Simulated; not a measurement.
# PtS2 (1T monolayer type, one sheet): Wannier functions and tight-binding models, part 4 of 4

Aim: build maximally localised Wannier functions for PtS2 (1T monolayer type, one sheet) from several sets of trial orbitals, and check spreads and centres, and how well the models interpolate the bands. The runs, in order: PBE, anion s p, 6×6×1; PBE, anion s p, 12×12×1; PBE, anion p, 6×6×1; PBE, metal d and anion p, 6×6×1; PBE, metal d and anion p, disentangled, 6×6×1; PBE, metal d, 6×6×1; r2SCAN, anion s p, 6×6×1; r2SCAN, metal d and anion p, disentangled, 6×6×1; r2SCAN, anion p, 6×6×1; PBE with spin-orbit coupling, anion s p, 6×6×1 (level, trial orbitals, Wannier mesh).

Plane waves, PAW; one sheet in a cell with vacuum, so ε is a mean over the cell's height; no spin-orbit coupling unless a run is so named. The steps go on from the part before.

## (9) r2SCAN, metal d and anion p, disentangled, 6×6×1

File input.yaml:

```yaml
crystal:
  lattice:
    - [3.5380032266, 0.0, 0.0]
    - [-1.7690016133, 3.0640006729, 0.0]
    - [0.0, 0.0, 29.6849614792]
  atoms:
    - { symbol: Pt, position: [0.0, 0.0, 0.3031838194] }
    - { symbol: S, position: [0.3333333333, 0.6666666667, 0.3449445073] }
    - { symbol: S, position: [0.6666666667, 0.3333333333, 0.2614231315] }
  periodic: [true, true, false]
kpoints:
  mp_grid: { grid: [6, 6, 1] }
  band_path:
    path:
      - [0, 0, 0]
      - [0.5, 0, 0]
      - [0.3333333333333, 0.3333333333333, 0]
      - [0, 0, 0]
    npoints: 10
hamiltonian:
  xc: r2scan
scf:
  occupations: { method: fixed }
  n_extra_bands: 11
output:
  forces: false
  stress: false
  eigenvalues: true
  wannier:
    kmesh: [6, 6, 1]
    projections: [{ species: Pt, l: d, shell: 5 }, { species: S, l: p, shell: 3 }]
    minimise: true
    write_hr: true
    conv_tol: 1.0e-08
    max_iter: 3000
    disentanglement: { window: [-16.66, 4.66], frozen_window: [-12.66, -3.34] }
```

Output:

```text
scf.n_extra_bands = 11 over 15 filled bands (N_el = 30.0): the run solves 26 bands
Engine: dft, x86_64-unknown-linux-gnu
Pseudopotentials: kind: paw
Pseudopotential: Pt, paw, valence charge 18, recommended cutoff 500 eV (meta_gga), Pt.paw
Pseudopotential: S, paw, valence charge 6, recommended cutoff 500 eV (meta_gga), S.paw
Functional definition: r2SCAN
  parameter k0 = 0.174
  parameter k1 = 0.065
  parameter a1 = 4.9479
  exchange = r2scan_x(k0 = k0, k1 = k1, a1 = a1)
  correlation = r2scan_c
Crystal: 3 atoms, lattice volume = 321.798 Å³
Basis set: ecut = 500 eV, 8209 PW (Γ), exchange–correlation on 108×108×900 points (64 copies of the dense FFT grid, shifted against one another)
Bands: 26, of which v1, the nominal top of the filled ones, is band 15 counted from 1 (14 counted from 0)
Symmetry: 12 space group operations
Space group: P-3m1 (ITA 164), of the structure as read, at distance tolerance 6.9e-5 Å
k-points: 7 of 36
Non-local potential: Pt, projectors of the file, l = 0: 3, l = 1: 2, l = 2: 2, l = 3: 1
Non-local potential: S, projectors of the file, l = 0: 2, l = 1: 2, l = 2: 2
PAW form: soft (Blöchl's): semilocal exchange-correlation on the pseudo side does not see the compensation charge
PAW frozen core: Pt, regenerated for the run's functional (the file was generated under x = pbe(κ = 0.804, μ = 0.2195149727645171), c = pbe(β = 0.06672455060314922))
PAW frozen core: S, regenerated for the run's functional (the file was generated under x = pbe(κ = 0.804, μ = 0.2195149727645171), c = pbe(β = 0.06672455060314922))
PAW one-centre angular grid: Pt, 590 points (default); XC on 160 Gauss nodes
PAW one-centre angular grid: S, 302 points (default); XC on 160 Gauss nodes
Initial density: superposition of atomic densities (neutral atoms: chi_scale 0, normalization atom), corrected by the library's trained network
Initial wavefunctions: pseudopotential atomic-orbital guess
Functional: x = r2scan, c = r2scan; τ floored in thin density (d = 2e-4 eV/Å³)
SCF iter   1: F=—  HF=-14349.686591 eV  |F-HF|=—  |Δ(HF+E_count)|=         —  Δρ=3.79e-3  dr2=4.94e-2  dr2_τ=8.90e-2  ethr=1.77e-3  ⟨swp⟩=7.7  Hψ=1065  notcnv=0  defer=60
preconditioner: auto → none  [insulator: Δε(μ)=2.267 eV  Ē_g=12.964 eV  n_scr=16 (ndim 8)  ℏωp=9.7 eV  f_vac=0.788  ε∞_Penn≈1.6]
SCF iter   2: F=—  HF=-14349.735500 eV  |F-HF|=—  |Δ(HF+E_count)|=   4.89e-2  Δρ=4.11e-3  dr2=8.22e-2  dr2_τ=1.04e-2  ethr=1.65e-4  ⟨swp⟩=4.4  Hψ=454  notcnv=0  defer=63
SCF iter   3: F=—  HF=-14349.721280 eV  |F-HF|=—  |Δ(HF+E_count)|=   1.42e-2  Δρ=1.32e-3  dr2=2.04e-3  dr2_τ=1.79e-4  ethr=1.65e-4  ⟨swp⟩=2.7  Hψ=225  notcnv=0  defer=63
SCF iter   4: F=—  HF=-14349.722896 eV  |F-HF|=—  |Δ(HF+E_count)|=   1.62e-3  Δρ=3.42e-4  dr2=5.47e-4  dr2_τ=6.16e-5  ethr=6.81e-6  ⟨swp⟩=3.3  Hψ=403  notcnv=0  defer=63
SCF iter   5: F=—  HF=-14349.722788 eV  |F-HF|=—  |Δ(HF+E_count)|=   1.07e-4  Δρ=1.09e-4  dr2=2.87e-5  dr2_τ=5.15e-6  ethr=1.82e-6  ⟨swp⟩=3.0  Hψ=280  notcnv=0  defer=63
SCF iter   6: F=—  HF=-14349.722945 eV  |F-HF|=—  |Δ(HF+E_count)|=   1.56e-4  Δρ=2.43e-5  dr2=1.72e-6  dr2_τ=3.87e-7  ethr=9.56e-8  ⟨swp⟩=3.3  Hψ=362  notcnv=0  defer=63
SCF iter   7: F=-14349.722945 eV  HF=-14349.722945 eV  |F-HF|=3.13e-8  |Δ(HF+E_count)|=   3.73e-7  Δρ=4.98e-6  dr2=3.50e-8  dr2_τ=9.75e-9  ethr=3.33e-10  ⟨swp⟩=26.7  Hψ=2108  notcnv=0
SCF 1 converged in 7 iterations: F = -14349.722945 eV  dr2 = 3.50e-8
NSCF: frozen V_eff on 31 k-points, pencils in batches of 32, up to order 116
NSCF: frozen V_eff on 10 k-points, pencils in batches of 32, up to order 104
the Wannier pass solved 10 of the 36 points of its mesh, and has the states at the others by symmetry: states obtained by the crystal's operations at points that were solved too leave a residual of 5.99e-13 eV (read by the count's bands and the next), within 6.67e-6 eV
NSCF: frozen V_eff on 10 k-points
the Wannier pass solved 10 of the 36 points of its mesh, and has the states at the others by symmetry: states obtained by the crystal's operations at points that were solved too leave a residual of 4.37e-13 eV (read by the count's bands and the next), within 6.67e-6 eV
SCF converged after 7 iterations
Free energy (F): -14349.722945 eV
Harris-Foulkes:  -14349.722945 eV  (|F-HF|=3.13e-8)
Internal energy: -14349.722945 eV  (E = F + TS)
E sigma→0 (E₀):  -14349.722945 eV
Fermi energy:    -6.663151 eV
--- Per-component energies (eV) ---
  E_band       = -834.232340
  E_kinetic    = 848.897458
  E_local      = -50139.393268  (includes V_loc(G=0)·N_el)
  E_nonlocal   = 256.563799
  E_hartree    = 24500.911402
  E_xc         = -432.953521
  E_vxc        = -526.205535  (∫ρ·V_xc dr)
  E_paw        = -10697.874393  (= ΣΔE_a)
  E_vpaw       = -306.735877  (= ΣTr[D̂ρ^β])
  E_aug_tail   = 0.000155  (compensation charges beyond the density's cutoff)
  E_vtau       = 30.827295  (kinetic-family band-sum trace: ∫τ·v_τ [+ j·A + Jᵃ·Aᵃ] dr)
  E_ewald      = 21314.576449
  E_core_change = -0.451028  (= ΣΔE_core)
  E_smearing   = -0.000000  (= −TS)
  E_closure    = -0.000000  (closes the sum)
  Σ components = -14349.722945   (vs F -14349.722945, Δ=0.00e0)
--- Band table (eV; the first three rows and the last of 7) ---
  k-point 0: bands = ["-107.2927", "-60.8944", "-60.8944", "-60.8076", "-21.3091", "-18.9944", "-12.4096", "-12.4096", "-12.1265", "-9.6969", "-9.6969", "-7.5010", "-7.3479", "-6.8883", "-6.8883", "-3.1555", "-3.1555", "-0.4267 (-0.4282°)", "-0.2335 (-0.2369°)", "0.1757", "0.4484", "0.8018", "1.3135", "2.0887", "2.4868", "2.7395"]
  k-point 1: bands = ["-107.2926", "-60.9006", "-60.8960", "-60.8068", "-20.9522", "-19.0742", "-12.3651", "-12.1959", "-11.8000", "-10.2647", "-9.9256", "-8.4355", "-6.9417", "-6.8324", "-6.6856", "-4.3361", "-3.5006", "0.2388 (0.2314°)", "0.3605 (0.3414°)", "0.8554", "1.0148", "1.1111", "1.7720", "2.2103", "2.6041", "3.2888"]
  k-point 2: bands = ["-107.2924", "-60.9129", "-60.8991", "-60.8051", "-20.1025", "-19.2206", "-12.4893", "-11.8731", "-11.5057", "-10.8079", "-9.8505", "-8.8551", "-7.8538", "-7.5142", "-7.1195", "-4.2153", "-3.5418", "-0.4140", "1.4101 (1.4090°)", "1.6438 (1.6313°)", "1.8330", "2.3646", "2.4492", "3.3630", "3.6692", "4.4133"]
  k-point 6: bands = ["-107.2922", "-60.9118", "-60.9118", "-60.8039", "-19.3013", "-19.3013", "-12.2090", "-12.0129", "-12.0129", "-10.2176", "-10.2176", "-9.2858", "-9.0089", "-7.4121", "-7.4121", "-4.2474", "-4.2474", "0.7361", "3.0292", "3.0292", "3.5318 (3.5318°)", "3.5705 (3.5705°)", "4.3414 (4.3413°)", "4.3414 (4.3413°)", "5.4601", "5.4647"]
  ° read free of the cell's end (the report's vacuum.weakly_bound_levels)
Wannier search: line search 1 of at most 3000: gauge-dependent spread (as the search counts it) 0.7921386 Å², largest recent change 2.2e-1 Å² and fall left 5.9e-5 Å² against conv_tol 1.0e-8 Å², 0 stops escaped
Wannier search: line search 100 of at most 3000: gauge-dependent spread (as the search counts it) 0.7903924 Å², largest recent change 2.6e-8 Å² and fall left 1.4e-9 Å² against conv_tol 1.0e-8 Å², 2 stops escaped
WARN: <dir> 88 periodic images of 88 elements of H(R) lie 4.88e-4 to 1.95e-3 Å beyond their element's nearest image, near the 9.77e-4 Å window within which an element is shared among its images; whether they share it moves the interpolated H(k) by 3.2e-3 eV (Frobenius norm, root mean square over the Brillouin zone); at the model's own mesh points H(k) does not change
```

It took 58 s on 1 × NVIDIA H100 80GB HBM3 with 2 threads of AMD EPYC 7R13 (Zen 3), shared host; peak host memory 1.7 GiB.

The windows are typed on the program's own energy scale, on which the last band filled by count tops at -6.66 eV.

The head of wannier.spreads.toml:

```toml
omega_i_ang2 = 15.440527009427498
omega_d_ang2 = 0.0059523719911407855
omega_od_ang2 = 0.7844390397714802
omega_total_ang2 = 16.23091842119012
least_projectability = 0.5578569231257148
b_vectors_match_mmn = true
n_iter = 125
converged = true
rejected_fitted_steps = 1
dis_converged = true
dis_n_iter = 65
dis_n_moved = 0
dis_level_miss = 0.0019684818373715686
```

The functions (centres in Å, on-site energies from the top of the filled bands):

| n | x | y | z | spread (Å²) | on-site (eV) | nearest atoms | distance (Å) |
| --- | --- | --- | --- | --- | --- | --- | --- |
| 1 | 0.000 | 0.000 | 9.000 | 1.011 | -2.753 | Pt1 | 0.00 |
| 2 | 0.000 | 0.000 | 9.000 | 1.018 | -2.693 | Pt1 | 0.00 |
| 3 | 0.000 | 0.000 | 9.000 | 1.019 | -2.687 | Pt1 | 0.00 |
| 4 | 0.000 | 0.000 | 9.000 | 1.430 | -1.381 | Pt1 | 0.00 |
| 5 | 0.000 | 0.000 | 9.000 | 1.431 | -1.378 | Pt1 | 0.00 |
| 6 | 0.001 | 2.044 | 10.338 | 1.621 | -1.536 | S2 | 0.10 |
| 7 | -0.012 | 2.096 | 10.136 | 1.770 | -2.144 | S2 | 0.12 |
| 8 | 0.010 | 1.987 | 10.136 | 1.770 | -2.142 | S2 | 0.12 |
| 9 | 1.770 | 1.021 | 7.662 | 1.621 | -1.536 | S3 | 0.10 |
| 10 | 1.728 | 0.982 | 7.864 | 1.770 | -2.142 | S3 | 0.12 |
| 11 | 1.807 | 1.060 | 7.864 | 1.770 | -2.143 | S3 | 0.12 |

Along the path each interpolated band stays within 0.03, 0.00, 0.00, 0.01, 0.00, 0.01, 0.01, 0.01, 0.01, 0.04, 0.03 eV of the nearest computed level, from the lowest band up; bands outside the frozen window needn't match, and between the mesh's points a coarse mesh lets the others stray too.

## (10) r2SCAN, anion p, 6×6×1

Edit input.yaml of step 9 so:

```diff
@@ -23,3 +23,3 @@
   occupations: { method: fixed }
-  n_extra_bands: 11
+  n_extra_bands: 6
 output:
@@ -30,3 +30,3 @@
     kmesh: [6, 6, 1]
-    projections: [{ species: Pt, l: d, shell: 5 }, { species: S, l: p, shell: 3 }]
+    projections: [{ species: S, l: p, shell: 3 }]
     minimise: true
@@ -35,2 +35,5 @@
     max_iter: 3000
-    disentanglement: { window: [-16.66, 4.66], frozen_window: [-12.66, -3.34] }
+  write_density: true
+  write_potential: true
+  elf: true
+  volumetric_format: npy
```

Output (excerpt; [...] marks lines left out):

```text
scf.n_extra_bands = 6 over 15 filled bands (N_el = 30.0): the run solves 21 bands
[...]
[... 4 set-up lines as earlier in the session ...]
[...]
Crystal: 3 atoms, lattice volume = 321.798 Å³
Basis set: ecut = 500 eV, 8209 PW (Γ), exchange–correlation on 108×108×900 points (64 copies of the dense FFT grid, shifted against one another)
[...]
WARN: The output density's exchange-correlation potential varies sharply where the density is thin. Do not read a vacuum level from v_tot or v_xc, or from such a field of the output density. On a cell that repeats whose density bears no net charge and no dipole along the vacuum's axis use [...]
SCF converged after 7 iterations
Free energy (F): -14349.722945 eV
[...]
E sigma→0 (E₀):  -14349.722945 eV
Fermi energy:    -6.663229 eV
[...]
--- Band table (eV; the first three rows and the last of 7) ---
[... band rows left out ...]
[...]
  ° read free of the cell's end (the report's vacuum.weakly_bound_levels)
Wannier search: line search 1 of at most 3000: gauge-dependent spread (as the search counts it) 0.2464967 Å², largest recent change 2.3e-2 Å² and fall left 4.4e-6 Å² against conv_tol 1.0e-8 Å², 0 stops escaped
```

It took 29 s on 1 × NVIDIA H100 80GB HBM3 with 2 threads of AMD EPYC 7R13 (Zen 3), shared host; peak host memory 1.7 GiB.

wannier.win names the bands that the functions span: combinations of 7-17 (counted from 1; 15 are filled). Combinations are drawn from entangled bands, so such a model needn't follow any one band.

The head of wannier.spreads.toml:

```toml
omega_i_ang2 = 13.95973175940017
omega_d_ang2 = 0.019172397313344636
omega_od_ang2 = 0.22730674930314096
omega_total_ang2 = 14.206210906016656
least_projectability = 0.6804461046406417
b_vectors_match_mmn = true
n_iter = 27
converged = true
rejected_fitted_steps = 1
```

The functions (centres in Å, on-site energies from the top of the filled bands):

| n | x | y | z | spread (Å²) | on-site (eV) | nearest atoms | distance (Å) |
| --- | --- | --- | --- | --- | --- | --- | --- |
| 1 | 0.000 | 2.043 | 10.297 | 2.225 | -2.036 | S2 | 0.06 |
| 2 | -0.044 | 2.086 | 10.094 | 2.439 | -2.635 | S2 | 0.16 |
| 3 | 0.042 | 1.999 | 10.094 | 2.439 | -2.636 | S2 | 0.16 |
| 4 | 1.769 | 1.021 | 7.703 | 2.225 | -2.036 | S3 | 0.06 |
| 5 | 1.725 | 0.978 | 7.906 | 2.439 | -2.635 | S3 | 0.16 |
| 6 | 1.811 | 1.065 | 7.906 | 2.439 | -2.636 | S3 | 0.16 |

Along the path each interpolated band stays within 0.90, 0.89, 0.88, 0.80, 0.75, 0.93 eV of the nearest computed level, from the lowest band up.

## (11) PBE with spin-orbit coupling, anion s p, 6×6×1

Edit input.yaml of step 10 so:

```diff
@@ -20,3 +20,3 @@
 hamiltonian:
-  xc: r2scan
+  xc: pbe
 scf:
@@ -24,2 +24,5 @@
   n_extra_bands: 6
+magnetization:
+  noncollinear: true
+  spin_orbit: true
 output:
@@ -30,3 +33,3 @@
     kmesh: [6, 6, 1]
-    projections: [{ species: S, l: p, shell: 3 }]
+    projections: [{ species: S, l: s, shell: 3 }, { species: S, l: p, shell: 3 }]
     minimise: true
@@ -35,5 +38 @@
     max_iter: 3000
-  write_density: true
-  write_potential: true
-  elf: true
-  volumetric_format: npy
```

Output (excerpt; [...] marks lines left out):

```text
scf.n_extra_bands = 6 over 30 filled bands (N_el = 30.0): the run solves 36 bands
[...]
Pseudopotentials: kind: paw_fr
Pseudopotential: Pt, paw_fr, valence charge 18, recommended cutoff 420 eV (normal), Pt.paw#standard-fr
Pseudopotential: S, paw_fr, valence charge 6, recommended cutoff 420 eV (normal), S.paw#standard-fr
[... 1 set-up line as earlier in the session ...]
[...]
  site 1: m = (+0.0000, +0.0000, +0.0000) μB, |m| = 0.0000 μB  (R = 0.99 Å)
  site 2: m = (+0.0000, +0.0000, +0.0000) μB, |m| = 0.0000 μB  (R = 0.99 Å)
Free energy (F): -14362.897331 eV
[...]
E sigma→0 (E₀):  -14362.897331 eV
Fermi energy:    -6.288329 eV
[...]
--- Band table (eV; the first three rows and the last of 7) ---
[...]
Wannier search: line search 1 of at most 3000: gauge-dependent spread (as the search counts it) 7.7864512 Å², largest recent change 4.2e-1 Å² and fall left 2.0e-3 Å² against conv_tol 1.0e-8 Å², 0 stops escaped
```

It took 41 s on 1 × NVIDIA H100 80GB HBM3 with 2 threads of AMD EPYC 7R13 (Zen 3), shared host; peak host memory 1.5 GiB.

wannier.win names the bands that the functions span: 9-12, combinations of 13-34 (counted from 1; 30 are filled). Combinations are drawn from entangled bands, so such a model needn't follow any one band.

The head of wannier.spreads.toml:

```toml
omega_i_ang2 = 24.132301570263508
omega_d_ang2 = 0.027576760420314483
omega_od_ang2 = 3.499288067632283
omega_total_ang2 = 27.659166398316106
least_projectability = 0.7707157926816859
b_vectors_match_mmn = true
n_iter = 55
converged = true
rejected_fitted_steps = 2
```

The functions (centres in Å, on-site energies from the top of the filled bands):

| n | x | y | z | spread (Å²) | on-site (eV) | nearest atoms | distance (Å) |
| --- | --- | --- | --- | --- | --- | --- | --- |
| 1 | 0.000 | 2.043 | 10.665 | 1.699 | -3.951 | S2 | 0.43 |
| 2 | 0.000 | 2.043 | 10.665 | 1.699 | -3.951 | S2 | 0.43 |
| 3 | 1.769 | 1.021 | 7.335 | 1.699 | -3.951 | S3 | 0.43 |
| 4 | 1.769 | 1.021 | 7.335 | 1.699 | -3.951 | S3 | 0.43 |
| 5 | 0.454 | 2.305 | 9.959 | 1.739 | -5.351 | S2 | 0.59 |
| 6 | 0.454 | 2.305 | 9.959 | 1.739 | -5.351 | S2 | 0.59 |
| 7 | -0.454 | 2.305 | 9.959 | 1.739 | -5.351 | S2 | 0.59 |
| 8 | -0.454 | 2.305 | 9.959 | 1.739 | -5.351 | S2 | 0.59 |
| 9 | 0.000 | 1.518 | 9.959 | 1.739 | -5.351 | S2 | 0.59 |
| 10 | 0.000 | 1.518 | 9.959 | 1.739 | -5.351 | S2 | 0.59 |
| 11 | 1.315 | 0.759 | 8.041 | 1.739 | -5.351 | S3 | 0.59 |
| 12 | 1.315 | 0.759 | 8.041 | 1.739 | -5.351 | S3 | 0.59 |
| 13 | 2.223 | 0.759 | 8.041 | 1.739 | -5.351 | S3 | 0.59 |
| 14 | 2.223 | 0.759 | 8.041 | 1.739 | -5.351 | S3 | 0.59 |
| 15 | 1.769 | 1.546 | 8.041 | 1.739 | -5.351 | S3 | 0.59 |
| 16 | 1.769 | 1.546 | 8.041 | 1.739 | -5.351 | S3 | 0.59 |

Along the path each interpolated band stays within 0.01, 0.01, 0.01, 0.01, 0.83, 0.83, 0.70, 0.70, 0.68, 0.68, 0.54, 0.54 and so on, 0.56 at most for the rest, eV of the nearest computed level, from the lowest band up.

## (12) All runs side by side

| run | functions | total spread (Å²) | invariant part (Å²) | mean spread (Å²) | largest miss of a band (eV) | time |
| --- | --- | --- | --- | --- | --- | --- |
| PBE, anion s p, 6×6×1 | 8 | 14.142 | 12.351 | 1.768 | 0.98 | 27 s |
| PBE, anion s p, 12×12×1 | 8 | 19.569 | 17.780 | 2.446 | 0.98 | 51 s |
| PBE, anion p, 6×6×1 | 6 | 14.376 | 14.125 | 2.396 | 0.98 | 35 s |
| PBE, metal d and anion p, 6×6×1 | 11 | 16.498 | 15.671 | 1.500 | 0.04 | 47 s |
| PBE, metal d and anion p, disentangled, 6×6×1 | 11 | 16.495 | 15.669 | 1.500 | 0.04 | 52 s |
| PBE, metal d, 6×6×1 | 5 | 14.353 | 13.444 | 2.871 | 0.78 | 32 s |
| r2SCAN, anion s p, 6×6×1 | 8 | 13.948 | 12.181 | 1.743 | 0.93 | 37 s |
| r2SCAN, metal d and anion p, disentangled, 6×6×1 | 11 | 16.231 | 15.441 | 1.476 | 0.04 | 58 s |
| r2SCAN, anion p, 6×6×1 | 6 | 14.206 | 13.960 | 2.368 | 0.93 | 29 s |
| PBE with spin-orbit coupling, anion s p, 6×6×1 | 16 | 27.659 | 24.132 | 1.729 | 0.83 | 41 s |

## (13) Outcome

What follows sums up all 4 parts.

| quantity | value |
| --- | --- |
| total spread, PBE, anion s p, 6×6×1 | 14.14 Å² over 8 functions |
| total spread, PBE, anion s p, 12×12×1 | 19.57 Å² over 8 functions |
| total spread, PBE, anion p, 6×6×1 | 14.38 Å² over 6 functions |
| total spread, PBE, metal d and anion p, 6×6×1 | 16.50 Å² over 11 functions |
| total spread, PBE, metal d and anion p, disentangled, 6×6×1 | 16.49 Å² over 11 functions |
| total spread, PBE, metal d, 6×6×1 | 14.35 Å² over 5 functions |
| total spread, r2SCAN, anion s p, 6×6×1 | 13.95 Å² over 8 functions |
| total spread, r2SCAN, metal d and anion p, disentangled, 6×6×1 | 16.23 Å² over 11 functions |
| total spread, r2SCAN, anion p, 6×6×1 | 14.21 Å² over 6 functions |
| total spread, PBE with spin-orbit coupling, anion s p, 6×6×1 | 27.66 Å² over 16 functions |
| centres of the first set | 0.42 to 0.59 Å from the nearest atom |

**Reading.** With PBE, anion s p, 6×6×1 the 8 functions move off the atoms, with a mean spread of 1.77 Å²; 87 % of the total is gauge invariant. On one set and mesh the functional gives 14.14 (PBE), 13.95 (r2SCAN) Å². 
